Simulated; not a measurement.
# ThH₂ with one H vacancy: a line through a two-coordinate scan

How does the energy of ThH₂ with one H vacancy (11 atoms in the cell) vary with path of H9 from its site (0) to the vacancy (1), 2.458 Å, at shift of H9 across the path, along [0 1 0] = −0.525 Å?

Computed with an electronic-structure code (DFT PBE, scalar-relativistic, plane waves, PAW, unless a step's input says otherwise).

3 further runs of the same task are left out: 1 for a known fault of the program, 2 set aside as unsound or not needed.

**1. The structure to begin with**

Symmetry: I4/mmm, No. 139, tetragonal system. The conventional cell has a = 4.066 Å, b = 4.066 Å, c = 4.916 Å, α = 90.00°, β = 90.00°, γ = 90.00°. Th (site symmetry 4/mmm) is surrounded by 8 H at 2.38 Å. H (site symmetry -4m2) is surrounded by 4 Th at 2.38 Å.

Coordinates:

```xyz
3
Lattice="-2.0328 2.0328 2.4579 2.0328 -2.0328 2.4579 2.0328 2.0328 -2.4579" Properties=species:S:1:pos:R:3 pbc="T T T"
Th    0.0000    0.0000    0.0000
H     0.0000    2.0328    1.2289
H     2.0328    0.0000    1.2289
```

It is the result of an earlier relaxation at this level (volume 13.54 Å³/atom; gap on the mesh: none (metal)).

**2. Plan of the line**

Atoms count from 1 in the order of the input.

An atom moved over a plane that holds its own site and a neighbouring vacancy.

First coordinate, path of H9 from its site (0) to the vacancy (1), 2.458 Å: 11 values from −0.125 to 1.125. Second coordinate, shift of H9 across the path, along [0 1 0]: 9 values from −0.700 Å.

Nothing else is relaxed (all other atoms held at the sites of the perfect crystal). Points are written as (first, second).

**3. The run at (−0.125, −0.525 Å)**

input.yaml reads:

```yaml
crystal:
  lattice:
    - [4.0656074621, 4.0656074621, 0.0]
    - [4.0656074621, -4.0656074621, 0.0]
    - [-4.0656074621, 0.0, -4.9157668018]
  atoms:
    - { symbol: Th, position: [0.5, 0.5, 0.0] }
    - { symbol: Th, position: [0.25, 0.75, 0.5] }
    - { symbol: Th, position: [0.0, 0.0, 0.0] }
    - { symbol: Th, position: [0.75, 0.25, 0.5] }
    - { symbol: H, position: [0.125, 0.625, 0.75] }
    - { symbol: H, position: [0.875, 0.875, 0.25] }
    - { symbol: H, position: [0.625, 0.125, 0.75] }
    - { symbol: H, position: [0.375, 0.875, 0.25] }
    - { symbol: H, position: [0.0291840028, 0.1583159972, 0.6875] }
    - { symbol: H, position: [0.875, 0.375, 0.25] }
    - { symbol: H, position: [0.625, 0.625, 0.75] }
basis:
  ecutwfc: 420
kpoints:
  mp_grid: { grid: [6, 6, 6] }
hamiltonian:
  xc: pbe
scf:
  occupations: { method: gaussian, width: 0.15 }
output:
  forces: true
  stress: true
  eigenvalues: true
  write_density: true
  write_potential: true
  elf: true
  volumetric_format: npy
```

Command:

```sh
> dft run input.yaml --threads 4 --pin off --max-ram 10240MiB --backend cpu --events-out ev --progress --plain --runs-dir out
```

Log, cut to the lines that bear on the results:

```text
Warning: RAYON_NUM_THREADS=4 ignored (pool sized by the plan → 4); use --threads N
[...]
Pseudopotentials: kind: paw
Pseudopotential: Th, paw, valence charge 12, recommended cutoff 420 eV (normal), Th.paw
Pseudopotential: H, paw, valence charge 1, recommended cutoff 420 eV (normal), H.paw
Functional definition: PBE
[...]
Crystal: 11 atoms, lattice volume = 162.507 Å³
Basis set: ecut = 420 eV, 3177 PW (Γ), exchange–correlation on 80×80×90 points (8 copies of the dense FFT grid, shifted against one another)
Bands: 39, of which v1, the nominal top of the filled ones, is band 28 counted from 1 (27 counted from 0)
Symmetry: 2 space group operations
Space group: Cm (ITA 8), of the structure as read, at distance tolerance 5.5e-5 Å
k-points: 68 of 216 (time reversal used)
[...]
SCF iter   1: F=—  HF=-53049.347050 eV  |F-HF|=—  |Δ(HF+E_count)|=         —  Δρ=5.79e-3  dr2=7.06e-2  ethr=1.77e-3  ⟨swp⟩=4.7  Hψ=10919  notcnv=0
[...]
SCF iter   7: F=-53049.337064 eV  HF=-53049.337064 eV  |F-HF|=3.69e-9  |Δ(HF+E_count)|=   6.53e-9  Δρ=1.86e-6  dr2=8.55e-9  ethr=1.82e-10  ⟨swp⟩=21.0  Hψ=21761  notcnv=0
[...]
SCF converged after 7 iterations
Free energy (F): -53049.337064 eV
[...]
E sigma→0 (E₀):  -53049.311571 eV
Entropy (-TS):   -0.050984 eV (-4.635 meV/atom)
Fermi energy:    12.806402 eV
[...]
--- Forces (eV/Å), atoms counted from 1 ---
  atom   1  Th    -0.45728893    -0.13701402     0.23095217
  atom   2  Th     0.00000000     0.14814826    -0.18852769
  atom   3  Th     0.45728893    -0.13701402     0.23095217
  atom   4  Th     0.00000000    -4.38036292     2.72787406
  atom   5  H      0.01784915     0.03325932    -0.02059567
  atom   6  H      0.00000000     0.03107768     0.03431394
  atom   7  H     -0.01784915     0.03325932    -0.02059567
  atom   8  H     -0.03891455     0.01008693     0.00834429
[...]
--- Stress (GPa, compression-positive) ---
       -1.912030       0.000000       0.000000
        0.000000       5.009965      -4.096147
        0.000000      -4.096147       1.501446
  P = ⅓ Tr σ = 1.5331 GPa (15.331 kbar)
--- Band table (eV; the first three rows and the last of 68) ---
[...]
```

Run time: 15 s. Hardware: 4 threads of Arm Neoverse V1, shared host; peak memory 0.67 GiB.

The maps below are laid out on this run's own conventional cell (a, b, c = 8.131, 8.131, 6.379 Å).

Density in a lattice plane of the grid's cell (edges 8.13 and 6.38 Å, at 0.000 of the third edge), which holds Th and H.

Values in e/Å³, 10 rows by 12 columns:
```
1.52 0.49 0.24 0.22 0.71 1.46 1.52 0.49 0.24 0.22 0.71 1.46
0.36 0.44 0.96 0.26 0.56 0.92 0.36 0.44 0.96 0.26 0.56 0.92
0.21 0.96 0.41 0.13 0.18 0.15 0.21 0.96 0.41 0.13 0.18 0.15
0.19 0.22 0.11 0.09 0.09 0.10 0.19 0.22 0.11 0.09 0.09 0.10
0.12 0.10 0.08 0.08 0.08 0.10 0.12 0.10 0.08 0.08 0.08 0.10
0.19 0.10 0.09 0.09 0.11 0.22 0.19 0.10 0.09 0.09 0.11 0.22
0.21 0.15 0.18 0.13 0.41 0.96 0.21 0.15 0.18 0.13 0.41 0.96
0.36 0.92 0.57 0.26 0.96 0.44 0.36 0.92 0.57 0.26 0.96 0.44
1.52 1.48 0.72 0.22 0.24 0.50 1.52 1.48 0.72 0.22 0.24 0.50
0.55 1.47 0.25 0.12 0.25 1.48 0.53 1.48 0.25 0.12 0.25 1.48
```
Columns run along the first of these edges and rows up along the second, over one cell in 12 and 10 even steps from the bottom left corner. Atoms in the plane (fractional): Th at (0.50, 0.00), Th at (0.00, 0.00), H at (0.12, 0.75), H at (0.63, 0.75), H at (0.37, 0.25), H at (0.87, 0.25).

ELF in the same plane.

Values, 10 rows by 12 columns:
```
0.71 0.43 0.53 0.37 0.59 0.61 0.71 0.42 0.53 0.37 0.60 0.61
0.33 0.78 0.99 0.33 0.55 0.76 0.33 0.78 0.99 0.32 0.56 0.76
0.56 1.00 0.90 0.17 0.23 0.18 0.56 1.00 0.90 0.17 0.23 0.18
0.57 0.64 0.33 0.36 0.38 0.32 0.57 0.64 0.33 0.36 0.38 0.32
0.11 0.19 0.46 0.59 0.47 0.19 0.11 0.19 0.46 0.59 0.47 0.19
0.57 0.31 0.37 0.36 0.34 0.64 0.57 0.31 0.37 0.36 0.34 0.64
0.56 0.17 0.23 0.17 0.90 1.00 0.56 0.17 0.23 0.17 0.90 1.00
0.33 0.76 0.58 0.33 0.99 0.78 0.33 0.76 0.58 0.33 0.99 0.78
0.72 0.63 0.62 0.37 0.54 0.44 0.72 0.63 0.62 0.37 0.54 0.44
0.05 0.71 0.18 0.12 0.18 0.72 0.04 0.72 0.18 0.12 0.18 0.72
```
Columns run along the first of these edges and rows up along the second, over one cell in 12 and 10 even steps from the bottom left corner. Atoms in the plane (fractional): Th at (0.50, 0.00), Th at (0.00, 0.00), H at (0.12, 0.75), H at (0.63, 0.75), H at (0.37, 0.25), H at (0.87, 0.25).

Both are smooth fields of the valence electrons: close to the nuclei they are not physical.

Maxima of ELF outside the ion cores: 1.00 at H; 0.78 between the atoms, 2.2 Å from Th; 0.76 in the shell around Th, 0.8 Å from Th.

**4. Changed: ecutwfc 500 eV**

input.yaml, as its differences from that of step 3:

```diff
@@ -18,3 +18,3 @@
 basis:
-  ecutwfc: 420
+  ecutwfc: "500 eV"
 kpoints:
@@ -27,7 +27,3 @@
   forces: true
+  eigenvalues: true
   stress: true
-  eigenvalues: true
-  write_density: true
-  write_potential: true
-  elf: true
-  volumetric_format: npy
```

Command:

```sh
> dft run input.yaml --threads 4 --pin off --max-ram 10240MiB --backend cpu --events-out ev --progress --plain --runs-dir out
```

Log, cut to the lines that bear on the results:

```text
Warning: RAYON_NUM_THREADS=4 ignored (pool sized by the plan → 4); use --threads N
[...]
Pseudopotentials: kind: paw
Pseudopotential: Th, paw, valence charge 12, recommended cutoff 420 eV (normal), Th.paw
Pseudopotential: H, paw, valence charge 1, recommended cutoff 420 eV (normal), H.paw
Functional definition: PBE
[...]
Crystal: 11 atoms, lattice volume = 162.507 Å³
Basis set: ecut = 500 eV, 4145 PW (Γ), exchange–correlation on 90×90×96 points (8 copies of the dense FFT grid, shifted against one another)
Bands: 39, of which v1, the nominal top of the filled ones, is band 28 counted from 1 (27 counted from 0)
Symmetry: 2 space group operations
Space group: Cm (ITA 8), of the structure as read, at distance tolerance 5.5e-5 Å
k-points: 68 of 216 (time reversal used)
[...]
SCF converged after 7 iterations
Free energy (F): -53049.350857 eV
[...]
E sigma→0 (E₀):  -53049.325360 eV
Entropy (-TS):   -0.050993 eV (-4.636 meV/atom)
Fermi energy:    12.806086 eV
[...]
--- Forces (eV/Å), atoms counted from 1 ---
  atom   1  Th    -0.45707863    -0.13706136     0.23098347
  atom   2  Th     0.00000000     0.14793872    -0.18857452
  atom   3  Th     0.45707863    -0.13706136     0.23098347
  atom   4  Th     0.00000000    -4.37891945     2.72698693
  atom   5  H      0.01792713     0.03321454    -0.02060960
  atom   6  H      0.00000000     0.03103905     0.03399987
  atom   7  H     -0.01792713     0.03321454    -0.02060960
  atom   8  H     -0.03894295     0.01006913     0.00835475
[...]
--- Stress (GPa, compression-positive) ---
       -1.918890       0.000000       0.000000
        0.000000       5.000243      -4.095027
        0.000000      -4.095027       1.499520
  P = ⅓ Tr σ = 1.5270 GPa (15.270 kbar)
--- Band table (eV; the first three rows and the last of 68) ---
[...]
```

Wall time 14 s (4 threads of Arm Neoverse V1, shared host); peak memory 0.77 GiB.

```
    run     ending  energy change  pressure (GPa)  gap (eV)  force (eV/Å)  cycles  time
 step 3  converged              0             1.5      0.00          5.39       7  15 s
variant  converged  -1.3 meV/atom             1.5      0.00          5.39       7  14 s
```

Changing the cutoff moves the energy by -1.3 meV/atom. More plane waves (500 against 420 eV) lower the energy, so the reference carries about that much basis error.

**5. Point (0.000, −0.525 Å)**

input.yaml, as its differences from that of step 3:

```diff
@@ -14,3 +14,3 @@
     - { symbol: H, position: [0.375, 0.875, 0.25] }
-    - { symbol: H, position: [0.0291840028, 0.1583159972, 0.6875] }
+    - { symbol: H, position: [0.0604340028, 0.1895659972, 0.75] }
     - { symbol: H, position: [0.875, 0.375, 0.25] }
@@ -29,5 +29 @@
   eigenvalues: true
-  write_density: true
-  write_potential: true
-  elf: true
-  volumetric_format: npy
```

Command:

```sh
> dft run input.yaml --threads 4 --pin off --max-ram 10240MiB --backend cpu --events-out ev --progress --plain --runs-dir out
```

Log, cut to the lines that bear on the results:

```text
Warning: RAYON_NUM_THREADS=4 ignored (pool sized by the plan → 4); use --threads N
[...]
Pseudopotentials: kind: paw
Pseudopotential: Th, paw, valence charge 12, recommended cutoff 420 eV (normal), Th.paw
Pseudopotential: H, paw, valence charge 1, recommended cutoff 420 eV (normal), H.paw
Functional definition: PBE
[...]
Crystal: 11 atoms, lattice volume = 162.507 Å³
Basis set: ecut = 420 eV, 3177 PW (Γ), exchange–correlation on 80×80×90 points (8 copies of the dense FFT grid, shifted against one another)
Bands: 39, of which v1, the nominal top of the filled ones, is band 28 counted from 1 (27 counted from 0)
Symmetry: 2 space group operations
Space group: Cm (ITA 8), of the structure as read, at distance tolerance 5.5e-5 Å
k-points: 68 of 216 (time reversal used)
[...]
SCF converged after 6 iterations
Free energy (F): -53050.044303 eV
[...]
E sigma→0 (E₀):  -53050.018196 eV
Entropy (-TS):   -0.052214 eV (-4.747 meV/atom)
Fermi energy:    12.800003 eV
[...]
--- Forces (eV/Å), atoms counted from 1 ---
  atom   1  Th    -0.44480320    -0.17744559     0.13338793
  atom   2  Th     0.00000000     0.21176040    -0.22276514
  atom   3  Th     0.44480320    -0.17744559     0.13338793
  atom   4  Th     0.00000000    -2.04649438     1.44242903
  atom   5  H      0.00893916     0.02779224    -0.00587245
  atom   6  H      0.00000000     0.06134722    -0.00145093
  atom   7  H     -0.00893916     0.02779224    -0.00587245
  atom   8  H     -0.03657910     0.01159285     0.01078451
[...]
--- Stress (GPa, compression-positive) ---
       -1.610002       0.000000       0.000000
        0.000000       1.733624      -2.315422
        0.000000      -2.315423       1.342851
  P = ⅓ Tr σ = 0.4888 GPa (4.888 kbar)
--- Band table (eV; the first three rows and the last of 68) ---
[...]
```

It took 11 s on 4 threads of Arm Neoverse V1, shared host; peak memory 0.65 GiB.

**6. A run with other settings**

input.yaml, as its differences from that of step 5:

```diff
@@ -20,3 +20,3 @@
 kpoints:
-  mp_grid: { grid: [6, 6, 6] }
+  mp_grid: { grid: [1, 1, 1] }
 hamiltonian:
@@ -25,5 +25,6 @@
   occupations: { method: gaussian, width: 0.15 }
+  max_iter: 60
 output:
   forces: true
+  eigenvalues: true
   stress: true
-  eigenvalues: true
```

Command:

```sh
> dft run input.yaml --threads 4 --pin off --max-ram 10240MiB --backend cpu --events-out ev --progress --plain --runs-dir out
```

Log, cut to the lines that bear on the results:

```text
Warning: RAYON_NUM_THREADS=4 ignored (pool sized by the plan → 4); use --threads N
[...]
Pseudopotentials: kind: paw
Pseudopotential: Th, paw, valence charge 12, recommended cutoff 420 eV (normal), Th.paw
Pseudopotential: H, paw, valence charge 1, recommended cutoff 420 eV (normal), H.paw
Functional definition: PBE
[...]
Crystal: 11 atoms, lattice volume = 162.507 Å³
Basis set: ecut = 420 eV, 3177 PW (Γ), exchange–correlation on 80×80×90 points (8 copies of the dense FFT grid, shifted against one another)
Bands: 39, of which v1, the nominal top of the filled ones, is band 28 counted from 1 (27 counted from 0)
Symmetry: 2 space group operations
Space group: Cm (ITA 8), of the structure as read, at distance tolerance 5.5e-5 Å
k-points: 1
[...]
SCF iter   1: F=—  HF=-53048.458244 eV  |F-HF|=—  |Δ(HF+E_count)|=         —  Δρ=1.57e-2  dr2=5.22e-1  ethr=1.77e-3  ⟨swp⟩=4.0  Hψ=147  notcnv=0
[...]
SCF iter   8: F=-53048.401102 eV  HF=-53048.401102 eV  |F-HF|=3.31e-8  |Δ(HF+E_count)|=   1.32e-7  Δρ=5.53e-6  dr2=7.31e-8  ethr=1.82e-10  ⟨swp⟩=11.0  Hψ=176  notcnv=0
[...]
SCF converged after 8 iterations
Free energy (F): -53048.401102 eV
[...]
E sigma→0 (E₀):  -53048.327916 eV
Entropy (-TS):   -0.146373 eV (-13.307 meV/atom)
Fermi energy:    12.981837 eV
[...]
--- Forces (eV/Å), atoms counted from 1 ---
  atom   1  Th    -0.33149132    -0.10051131    -0.02966028
  atom   2  Th     0.00000000     0.12803329    -0.28054856
  atom   3  Th     0.33149132    -0.10051131    -0.02966028
  atom   4  Th     0.00000000    -1.24236133     1.57610192
  atom   5  H     -0.04080311     0.31361843    -0.03928609
  atom   6  H      0.00000000     0.19874509    -0.00742694
  atom   7  H      0.04080311     0.31361843    -0.03928609
  atom   8  H     -0.08693524     0.03634863     0.03559222
[...]
--- Stress (GPa, compression-positive) ---
       -9.275707       0.000000       0.000000
        0.000000      -5.879981      -1.295460
        0.000000      -1.295460      24.987531
  P = ⅓ Tr σ = 3.2773 GPa (32.773 kbar)
--- Band table (eV) ---
[...]
```

Run time: 0.59 s. Hardware: 4 threads of Arm Neoverse V1, shared host; peak memory 0.33 GiB.

**7. A look at that input**

This run ends as converged. That alone doesn't make the input a sound one.

In the input, kpoints.mp_grid.grid is [1, 1, 1]. The zone is sampled at a single point, which suits only large cells or molecules.

To undo it: set kpoints.mp_grid.grid to [6, 6, 6].

```
    run     ending    energy change  pressure (GPa)  gap (eV)  force (eV/Å)  cycles    time
 step 5  converged                0             0.5      0.00          2.60       6    11 s
altered  converged  +149.4 meV/atom             3.3      0.00          2.01       8  0.59 s
```

Changing the k-point mesh moves the energy by +149.4 meV/atom, and the pressure goes from 0.5 to 3.3 GPa and the largest force goes from 2.60 to 2.01 eV/Å. Sampling errors of the energy have no fixed sign. Cost: 8 SCF cycles against 6, 0.59 s against 11 s.

[end of part 1 of 2]
